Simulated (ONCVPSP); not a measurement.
# Pseudopotential generation for copper: ONCV, PBE

Aim: build the potential from the settings below, then test how well it stands in for the atom: other configurations, scattering, ghost states and the plane-wave cutoff that it needs.

Program: ONCVPSP 4.0.1.1 (patched build). Reference atom: PBE, scalar-relativistic, spherical and spin-unpolarised. All values are calculated.

## 1. Settings

The settings as typed:

```json
{"element": "copper (Cu, Z = 29)", "type": "optimised norm-conserving Vanderbilt (ONCV)", "frozen core": "[Ne]", "valence charge": "19", "reference configuration": "3s2 3p6 3d10 4s1", "partial waves": "3s+4s: rc 1.00 bohr, ncon 4, nbas 8, qcut 14.7 1/bohr, 2 projectors; 3p: rc 1.10 bohr, ncon 5, nbas 10, qcut 10.2 1/bohr, 2 projectors, debl 2.7 Ha; 3d: rc 1.00 bohr, ncon 4, nbas 8, qcut 15.2 1/bohr, 2 projectors, debl 1.3 Ha", "local potential": "polynomial inside 0.80 bohr (lpopt 5, dvloc0 0 Ha)", "core correction": "polynomial model core, fcfact 0.3"}
```

## 2. The generation run

Cu.dat reads:

```
# ATOM AND REFERENCE CONFIGURATION
# atsym  z   nc   nv     iexc    psfile
  Cu 29.00    3    4        4      upf
#
#   n    l    f
    1    0    2.00
    2    0    2.00
    2    1    6.00
    3    0    2.00
    3    1    6.00
    3    2   10.00
    4    0    1.00
#
# PSEUDOPOTENTIAL AND OPTIMIZATION
# lmax
    2
#
#   l,   rc,      ep,       ncon, nbas, qcut
    0    1.00    0.00    4    8   14.70
    1    1.10    0.00    5   10   10.20
    2    1.00    0.00    4    8   15.20
#
# LOCAL POTENTIAL
# lloc, lpopt,  rc(5),   dvloc0
    4    5    0.80    0.00
#
# VANDERBILT-KLEINMAN-BYLANDER PROJECTORs
# l, nproj, debl
    0    2    2.70
    1    2    2.70
    2    2    1.30
#
# MODEL CORE CHARGE
# icmod, fcfact, rcfact
    1    0.30    0.00
#
# LOG DERIVATIVE ANALYSIS
# epsh1, epsh2, depsh
   -6.00    5.00    0.04
#
# OUTPUT GRID
# rlmax, drl
    6.00    0.01
#
# TEST CONFIGURATIONS
# ncnf
    4
# nvcnf
#   n    l    f
    4
    3    0    2.00
    3    1    6.00
    3    2   10.00
    4    0    0.00
#
    4
    3    0    2.00
    3    1    6.00
    3    2    9.00
    4    0    0.00
#
    4
    3    0    2.00
    3    1    6.00
    3    2    8.00
    4    0    0.00
#
    4
    3    0    2.00
    3    1    6.00
    3    2   10.00
    4    0    0.50
#
```

Started as:

```sh
$ oncvpsp.x < Cu.dat > Cu.out
```

What the program wrote to Cu.out (without the consistency checks and plot data):

```text
ONCVPSP  (Optimized Norm-Conservinng Vanderbilt PSeudopotential)
scalar-relativistic version 4.0.1.1, modified

#   n    l    f        energy (Ha)
    1    0    2.00    -3.2527452E+02
    2    0    2.00    -3.9045224E+01
    2    1    6.00    -3.3698282E+01
    3    0    2.00    -4.2152924E+00
    3    1    6.00    -2.6512387E+00
    3    2   10.00    -1.8516466E-01
    4    0    1.00    -1.6941097E-01

Reference configufation results
  iterations    31
  all-electron total energy (Ha)   -1.65484922D+03

Begin loop to  construct optimized pseudo wave functions
and semi-local pseudopoentials for all angular momenta

Calculating optimized projector #   1

 for l=   0

    Fraction of norm inside rc  0.863836
    Optimizing pswf for qcut=  14.70 a_B^-1,  ecut= 108.07 Ha
    Residual kinetic energy error=  6.10D-08 Ha

    Energy error per electron        Cutoff
         Ha          eV             Ha
         0.01000     0.27211       53.10
         0.00100     0.02721       67.68
         0.00010     0.00272       79.70
         0.00001     0.00027       89.54

Calculating optimized projector #   2

 for l=   0

    Fraction of norm inside rc  0.022430
    Optimizing pswf for qcut=  14.70 a_B^-1,  ecut= 108.07 Ha
    Residual kinetic energy error=  8.79D-09 Ha

    Energy error per electron        Cutoff
         Ha          eV             Ha
         0.01000     0.27211       33.37
         0.00100     0.02721       53.35
         0.00010     0.00272       68.97
         0.00001     0.00027       81.78

   Wellstate for l =  1  n =  4
     eigenvalue =   0.0488
     asymptotic potential =   0.5488
     half-point radius =  6.7508

Calculating optimized projector #   1

 for l=   1

    Fraction of norm inside rc  0.874945
    Optimizing pswf for qcut=  10.21 a_B^-1,  ecut=  52.12 Ha
    Residual kinetic energy error=  5.20D-05 Ha

    Energy error per electron        Cutoff
         Ha          eV             Ha
         0.01000     0.27211       34.75
         0.00100     0.02721       43.07
         0.00010     0.00272       50.41
         0.00001     0.00027       98.80

Calculating optimized projector #   2

 for l=   1

    Fraction of norm inside rc  0.016925
    Optimizing pswf for qcut=  10.21 a_B^-1,  ecut=  52.12 Ha
    Residual kinetic energy error=  3.08D-06 Ha

    Energy error per electron        Cutoff
         Ha          eV             Ha
         0.01000     0.27211       21.40
         0.00100     0.02721       32.29
         0.00010     0.00272       41.32
         0.00001     0.00027       48.61

   Wellstate for l =  2  n =  4
     eigenvalue =   1.1148
     asymptotic potential =   1.6148
     half-point radius =  2.9378

Calculating optimized projector #   1

 for l=   2

    Fraction of norm inside rc  0.597263
    Optimizing pswf for qcut=  15.20 a_B^-1,  ecut= 115.56 Ha
    Residual kinetic energy error=  2.40D-05 Ha

    Energy error per electron        Cutoff
         Ha          eV             Ha
         0.01000     0.27211       78.34
         0.00100     0.02721       92.85
         0.00010     0.00272      104.92
         0.00001     0.00027      327.88

Calculating optimized projector #   2

 for l=   2

    Fraction of norm inside rc  0.100710
    Optimizing pswf for qcut=  15.20 a_B^-1,  ecut= 115.56 Ha
    Residual kinetic energy error=  3.95D-06 Ha

    Energy error per electron        Cutoff
         Ha          eV             Ha
         0.01000     0.27211       70.50
         0.00100     0.02721       87.93
         0.00010     0.00272      101.16
         0.00001     0.00027      111.46

Construct Vanderbilt / Kleinmman-Bylander projectors

B matrix Hermiticity error, ll=   0
   1   2    4.3677E-04

  Orthonormal projector coefficients  2.6234E+01  2.7475E+00

B matrix Hermiticity error, ll=   1
   1   2    2.1240E-04

  Orthonormal projector coefficients  6.7573E+00  9.1103E-01

B matrix Hermiticity error, ll=   2
   1   2    1.7606E-04

  Orthonormal projector coefficients -1.3527E+01 -3.6253E+00

Model core correction analysis
  based on d2Exc/dn_idn_j

d2excae - all-electron derivatives

   -4.269183D-02   -3.909834D-02   -2.578266D-02   -1.029445D-03
   -3.922817D-02   -3.707711D-02   -2.467825D-02   -9.017974D-04
   -2.625281D-02   -2.507016D-02   -1.914169D-02   -5.662695D-04
   -1.194087D-03   -1.086057D-03   -7.365465D-04   -4.426811D-05

d2excps - pseudofunction derivatives with no core correction

   -4.237435D-02   -3.992341D-02   -2.882461D-02   -1.059099D-03
   -4.005306D-02   -3.776783D-02   -2.737472D-02   -9.674507D-04
   -2.929450D-02   -2.776646D-02   -2.058386D-02   -6.813032D-04
   -1.223698D-03   -1.151676D-03   -8.515728D-04   -4.678269D-05

rms 2nd derivative error    1.522788E-03

Polynomial model core charge

d2excps - pseudofunction derivatives with core correction

   -4.051400D-02   -3.802972D-02   -2.798589D-02   -9.497669D-04
   -3.815942D-02   -3.596679D-02   -2.655245D-02   -8.584610D-04
   -2.845573D-02   -2.694414D-02   -2.016118D-02   -6.309423D-04
   -1.114348D-03   -1.042668D-03   -8.011981D-04   -4.077611D-05

rms 2nd derivative error    1.276118E-03

Pseudoatom total energy -196.130860

Diagnostic tests using Vanderbilt-Kleinman-Bylander pseudopotentials
  1 or more projectors used as specified by nproj input data

   l    rcore       rmatch      e in        delta e   norm test  slope test

   0   1.0029254   1.0333764  -4.2152924  -0.0000006   1.0002302   1.0002396
   0   1.0029254   1.0333764  -0.1694110   0.0000090   1.0001038   1.0000827

   1   1.1036626   1.1371722  -2.6512387   0.0000111   1.0001947   1.0002176
   1   1.1036626   1.1371722   0.0487613   0.0000741   1.0004110   1.0004110

   2   1.0029254   1.0333764  -0.1851647  -0.0000042   1.0001396   1.0001382
   2   1.0029254   1.0333764   1.1148353  -0.0000127   1.0003275   1.0003275

 Testing for bound ghosts
   n   l    E NL Schr. Eq   E Basis Diag.   E Cutoff

   1   0       -4.215293       -4.215247    261.64
   2   0       -0.169402        0.271110    261.64

   2   1       -2.651228       -2.651143    411.19

   3   2       -0.185169       -0.160297    342.16

 Testing for highly-localized positive-energy ghosts
       l    <radius>/rc     E Basis Diag.   E Cutoff

Test configuration 0

   n   l     f        eae           eps        diff
   1   0  2.0000 -325.27451999
   2   0  2.0000  -39.04522397
   2   1  6.0000  -33.69828223
   3   0  2.0000   -4.21529237   -4.21529301   -6.37D-07
   3   1  6.0000   -2.65123870   -2.65122757    1.11D-05
   3   2 10.0000   -0.18516466   -0.18516885   -4.18D-06
   4   0  1.0000   -0.16941097   -0.16940199    8.98D-06

    Total energies and differences
      AE_ref= -1.65484922D+03  AE_tst= -1.65484922D+03  dif=  0.00D+00
      PS_ref= -1.96130860D+02  PS_tst= -1.96130860D+02  dif= -2.84D-13
      PSP excitation error=  2.84D-13

Test configuration 1

psatom: WARNING lschvkbb convergence error n,l,iter=   3   2  49
ea(ii),et,emin,emax -4.676045E-01 -5.143649E-01 -5.143649E-01 -5.143649E-01
run_config: WARNING for fully non-local PS atom, stg. 1
 WARNING no output for configuration 2

Test configuration 2

   n   l     f        eae           eps        diff
   1   0  2.0000 -326.21755518
   2   0  2.0000  -39.99094519
   2   1  6.0000  -34.64342349
   3   0  2.0000   -5.15541721   -5.15547729   -6.01D-05
   3   1  6.0000   -3.58743895   -3.58750398   -6.50D-05
   3   2  9.0000   -1.08881248   -1.08885132   -3.88D-05

    Total energies and differences
      AE_ref= -1.65484922D+03  AE_tst= -1.65376575D+03  dif=  1.08D+00
      PS_ref= -1.96130860D+02  PS_tst= -1.95047347D+02  dif=  1.08D+00
      PSP excitation error= -4.39D-05

Test configuration 3

psatom: WARNING lschvkbb convergence error n,l,iter=   3   2   3
ea(ii),et,emin,emax -1.851688E-01 -2.036857E-01 -2.036857E-01 -2.036857E-01
run_config: WARNING for fully non-local PS atom, stg. 1
 WARNING no output for configuration 4

Test configuration 4

psatom: WARNING lschvkbb convergence error n,l,iter=   3   2  47
ea(ii),et,emin,emax -3.009176E-01 -3.310094E-01 -3.310094E-01 -3.310094E-01
run_config: WARNING for fully non-local PS atom, stg. 1
 WARNING no output for configuration 5
```

Wall time 5.8 s (1 thread of Neoverse-N1, shared host).

Partial waves on a coarse radial grid (AE all-electron, PS pseudo):

```
r (bohr)    3s AE   3s PS   3d AE   3d PS
   0.055   0.1663  0.0694  0.0255  0.0050
   0.110  -0.4922  0.1530  0.1267  0.0372
   0.165  -0.7053  0.2611  0.2792  0.1152
   0.220  -0.5029  0.3974  0.4448  0.2433
   0.275  -0.1034  0.5577  0.5981  0.4100
   0.330   0.3293  0.7308  0.7262  0.5927
   0.385   0.7064  0.9015  0.8253  0.7651
   0.440   0.9926  1.0538  0.8962  0.9046
   0.495   1.1827  1.1739  0.9416  0.9979
   0.550   1.2869  1.2528  0.9653  1.0430
   0.605   1.3231  1.2881  0.9719  1.0480
   0.660   1.3078  1.2821  0.9655  1.0252
   0.715   1.2568  1.2416  0.9495  0.9879
   0.770   1.1826  1.1753  0.9266  0.9465
   0.825   1.0950  1.0921  0.8991  0.9068
   0.880   1.0012  1.0003  0.8687  0.8706
   0.935   0.9063  0.9060  0.8367  0.8368
   0.990   0.8139  0.8137  0.8039  0.8038
   1.045   0.7260  0.7258  0.7710  0.7709
   1.100   0.6441  0.6440  0.7386  0.7384
   1.155   0.5689  0.5688  0.7068  0.7067
   1.210   0.5005  0.5004  0.6760  0.6759
   1.265   0.4390  0.4388  0.6463  0.6462
   1.320   0.3839  0.3838  0.6177  0.6176
   1.375   0.3349  0.3349  0.5904  0.5903
   1.430   0.2916  0.2916  0.5643  0.5642
```

Densities times 4π (e/bohr³); a dash where the program caps the true core:

| r (bohr) | pseudo valence | true core | model core |
| --- | --- | --- | --- |
| 0.055 | 4.811 | – | 587.6 |
| 0.165 | 21.43 | – | 478.7 |
| 0.275 | 54.79 | 279.2 | 215.9 |
| 0.385 | 82.37 | 43.17 | 43.14 |
| 0.495 | 83.08 | 6.017 | 6.017 |
| 0.605 | 63.8 | 0.8123 | 0.8123 |
| 0.715 | 41.9 | 0.1077 | 0.1077 |
| 0.825 | 25.83 | 0.01433 | 0.01433 |
| 0.935 | 15.79 | 0.001912 | 0.001912 |
| 1.045 | 9.734 | 0.0002574 | 0.0002574 |
| 1.155 | 6.105 | 3.529e-05 | 3.529e-05 |
| 1.265 | 3.924 | 4.845e-06 | 4.845e-06 |
| 1.375 | 2.599 | 7.255e-07 | 7.255e-07 |

## 3. The configuration tests of the same run

3 tests gave no usable energy difference (3s2 3p6 3d10 4s0; 3s2 3p6 3d8 4s0; 3s2 3p6 3d10 4s0.5).

Excitation and ionisation energies from 3s2 3p6 3d10 4s1, with the error of the potential.

```csv
valence configuration,charge,ΔE all-electron (eV),error AE − PS (meV)
3s2 3p6 3d9 4s0,+2,29.483,-1.2
```

## 4. Scattering by logarithmic derivatives

Taken from the files of the generation run. The phase is arctan(r·R′/R) of the radial function R, unwrapped, with energies in Ha. A pole is an energy at which the radial function vanishes at the test radius. The pseudo phase is shifted by a multiple of π to meet the all-electron one at the reference energy. Levels narrower than the energy grid can be missing from the poles. The last column is the largest difference on the grid between −0.5 and +0.5 Ha.

```tsv
channel	radius (bohr)	reference (Ha)	poles AE	poles PS	window around the reference with phases within 0.05 rad (Ha)	largest difference near zero (rad)
s	1.01	-0.17	-2.20	-2.20	the whole range	0.000
p	1.12	-2.65	-1.32	-1.32	the whole range	0.000
d	1.01	-0.19	1.93	1.93	the whole range	0.000
```

Phases (rad) along the scan:

```csv
E (Ha),p AE,p PS,d AE,d PS
-5.96,1.024,1.024,1.156,1.156
-5.40,0.910,0.910,1.121,1.121
-4.84,0.713,0.713,1.078,1.078
-4.28,0.322,0.322,1.022,1.022
-3.72,-0.358,-0.358,0.944,0.944
-3.16,-0.957,-0.957,0.833,0.833
-2.60,-1.271,-1.271,0.661,0.661
-2.04,-1.440,-1.440,0.381,0.381
-1.48,-1.546,-1.546,-0.058,-0.058
-0.92,-1.623,-1.623,-0.572,-0.572
-0.36,-1.686,-1.686,-0.966,-0.966
0.20,-1.742,-1.742,-1.213,-1.213
0.76,-1.797,-1.797,-1.371,-1.371
1.32,-1.856,-1.856,-1.480,-1.480
1.88,-1.924,-1.924,-1.564,-1.564
2.44,-2.008,-2.008,-1.633,-1.633
3.00,-2.118,-2.119,-1.696,-1.696
3.56,-2.274,-2.275,-1.758,-1.758
4.12,-2.505,-2.506,-1.823,-1.823
4.68,-2.844,-2.845,-1.897,-1.897
```

## 5. Plane-wave cutoff and ghosts

Read off the output, the cutoffs (Ha) at which the residual kinetic energy of the hardest occupied pseudo-wave falls to 1 and 0.1 mHa per electron: 93 Ha and 105 Ha.

The program's own ghost test: no bound ghost flagged; no localised positive-energy state flagged.

Cutoff (Ha) at which the first wave of each channel reaches a given error (Ha per electron):

```
  error     s     p      d
1.0e-02  53.1  34.7   78.3
3.2e-03  60.8  39.2   86.0
1.0e-03  67.7  43.1   92.8
3.2e-04  74.0  46.6   99.1
1.0e-04  79.7  50.4  104.9
3.2e-05  84.9  55.0  112.1
1.0e-05  89.5  98.8  327.9
```

## 6. Summary of results

| quantity | value |
| --- | --- |
| cutoffs for 1 and 0.1 mHa per electron, occupied waves | 93 Ha and 105 Ha |
| bound ghosts | none found |
| GHOST(+) flags | none at low energy |
| largest test error (AE − PS) | -1.2 meV, for 3s2 3p6 3d9 4s0 (3 tests unsolved) |
| largest phase difference near zero energy, channels read | 0.000 rad |
| rms error of d²Exc/dn², without and with the model core | 1.52 and 1.28 mHa |

**Reading.** The worst unpolarised test, 3s2 3p6 3d9 4s0, is off by 1.2 meV on 29.5 eV; by total energies transferability rates as very good where solved. Of the tests 3 gave no usable energy difference, which is a warning in itself. It counts as very hard, with 93 Ha needed at the looser tolerance. At the looser tolerance the 3d wave is the slowest; 3s needs 68 Ha. The program's ghost test flags no bound state. Near zero energy the phases of the channels with partial waves agree within 0.001 rad. These are tests on the free atom; a crystal test is still owed.
